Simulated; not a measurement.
**Li2GeN: one candidate of a structure search**

Where does this trial cell of Li2GeN go when cell and atoms are let free?

Program: an electronic-structure code. Level of theory: DFT PBE, scalar-relativistic, plane waves, PAW. These are calculated values, not measurements.

1 further run of the same task is left out (it didn't finish).

### 1 The system as given

The structure is hexagonal, space group P-6m2 (No. 187). The conventional cell has a = 3.799 Å, b = 3.799 Å, c = 4.161 Å, α = 90.00°, β = 90.00°, γ = 120.00°. Li (site symmetry -6m2) is surrounded by 3 N at 2.19 Å. Li (site symmetry -6m2) has 3 Ge at 2.19 Å as nearest neighbours. Ge (site symmetry -6m2) has 2 N at 2.08 Å and 3 Li at 2.19 Å as nearest neighbours. N (site symmetry -6m2) has 2 Ge at 2.08 Å and 3 Li at 2.19 Å as nearest neighbours.

Structure file:

```cif
data_structure
_symmetry_space_group_name_H-M 'P 1'
_symmetry_Int_Tables_number 1
_cell_length_a 3.7995
_cell_length_b 3.7995
_cell_length_c 4.1612
_cell_angle_alpha 90.000
_cell_angle_beta 90.000
_cell_angle_gamma 120.000
_cell_volume 52.02
loop_
_atom_site_label
_atom_site_type_symbol
_atom_site_fract_x
_atom_site_fract_y
_atom_site_fract_z
_atom_site_occupancy
Li1 Li 0.33333 0.66667 0.00000 1
Li2 Li 0.00000 0.00000 0.50000 1
Ge1 Ge 0.66667 0.33333 0.50000 1
N1 N 0.66667 0.33333 0.00000 1
```

A structure generator made this guess: random cell by space group and Wyckoff sites (P-6m2, No. 187). Its size is a rough estimate.

### 2 A first look at the guess

Contents of input.yaml:

```yaml
crystal:
  lattice:
    - [3.79947571, 0.0, 0.0]
    - [-1.89973785, 3.29044249, 0.0]
    - [0.0, 0.0, 4.16116068]
  atoms:
    - { symbol: Li, position: [0.33333333, 0.66666667, 0.0] }
    - { symbol: Li, position: [0.0, 0.0, 0.5] }
    - { symbol: Ge, position: [0.66666667, 0.33333333, 0.5] }
    - { symbol: "N", position: [0.66666667, 0.33333333, 0.0] }
basis:
  ecutwfc: 420
kpoints:
  mp_grid: { grid: [6, 6, 4] }
hamiltonian:
  xc: pbe
scf:
  occupations: { method: gaussian, width: 0.1 }
  lower_state_search: "off"
output:
  forces: true
  stress: true
  eigenvalues: true
```

On the command line:

```bash
$ dft run input.yaml --threads 1 --pin off --max-ram 2560MiB --backend cpu --events-out ev --progress --plain --runs-dir out
```

Standard output, shortened:

```text
Warning: RAYON_NUM_THREADS=1 ignored (pool sized by the plan → 1); use --threads N
[...]
Pseudopotentials: kind: paw
Pseudopotential: Li, paw, valence charge 3, recommended cutoff 420 eV (normal), Li.paw
Pseudopotential: Ge, paw, valence charge 14, recommended cutoff 420 eV (normal), Ge.paw
Pseudopotential: N, paw, valence charge 5, recommended cutoff 420 eV (normal), N.paw
Functional definition: PBE
[...]
Crystal: 4 atoms, lattice volume = 52.023 Å³
Basis set: ecut = 420 eV, 1009 PW (Γ), exchange–correlation on 54×54×60 points (8 copies of the dense FFT grid, shifted against one another)
Bands: 17, of which v1, the nominal top of the filled ones, is band 13 counted from 1 (12 counted from 0)
Symmetry: 12 space group operations
[...]
E sigma→0 (E₀):  -5087.072281 eV
Entropy (-TS):   -0.007027 eV (-1.757 meV/atom)
Fermi energy:    6.154389 eV
[...]
--- Forces (eV/Å), atoms counted from 1 ---
  atom   1  Li     0.00000000     0.00000000     0.00000000
  atom   2  Li    -0.00000000    -0.00000000     0.00000000
  atom   3  Ge    -0.00000000    -0.00000000    -0.00000000
  atom   4  N      0.00000000     0.00000000     0.00000000
[...]
--- Stress (GPa, compression-positive) ---
       14.107161      -0.000000      -0.000000
       -0.000000      14.107161      -0.000000
       -0.000000      -0.000000     -11.042216
  P = ⅓ Tr σ = 5.7240 GPa (57.240 kbar)
--- Band table (eV; the first three rows and the last of 21) ---
  k-point 0: bands = ["-40.3948", "-39.2027", "-18.3742", "-18.3742", "-18.3486", "-18.2923", "-18.2923", "-8.2593", "-0.3645", "0.7080", "3.8756", "3.8756", "9.1644", "9.1644", "10.2890", "11.0767", "11.6929"]
[...]
```

Wall time 4.1 s (1 thread of Intel Xeon at 2.50GHz (Skylake/Cascade Lake), shared host); peak memory 0.34 GiB.

The probe gives pressure 5.7 GPa, largest force 0.00 eV/Å, gap on this mesh none (metal). A guess like this is first relaxed loosely on the coarse mesh.

(Part 1 of 3 ends here.)
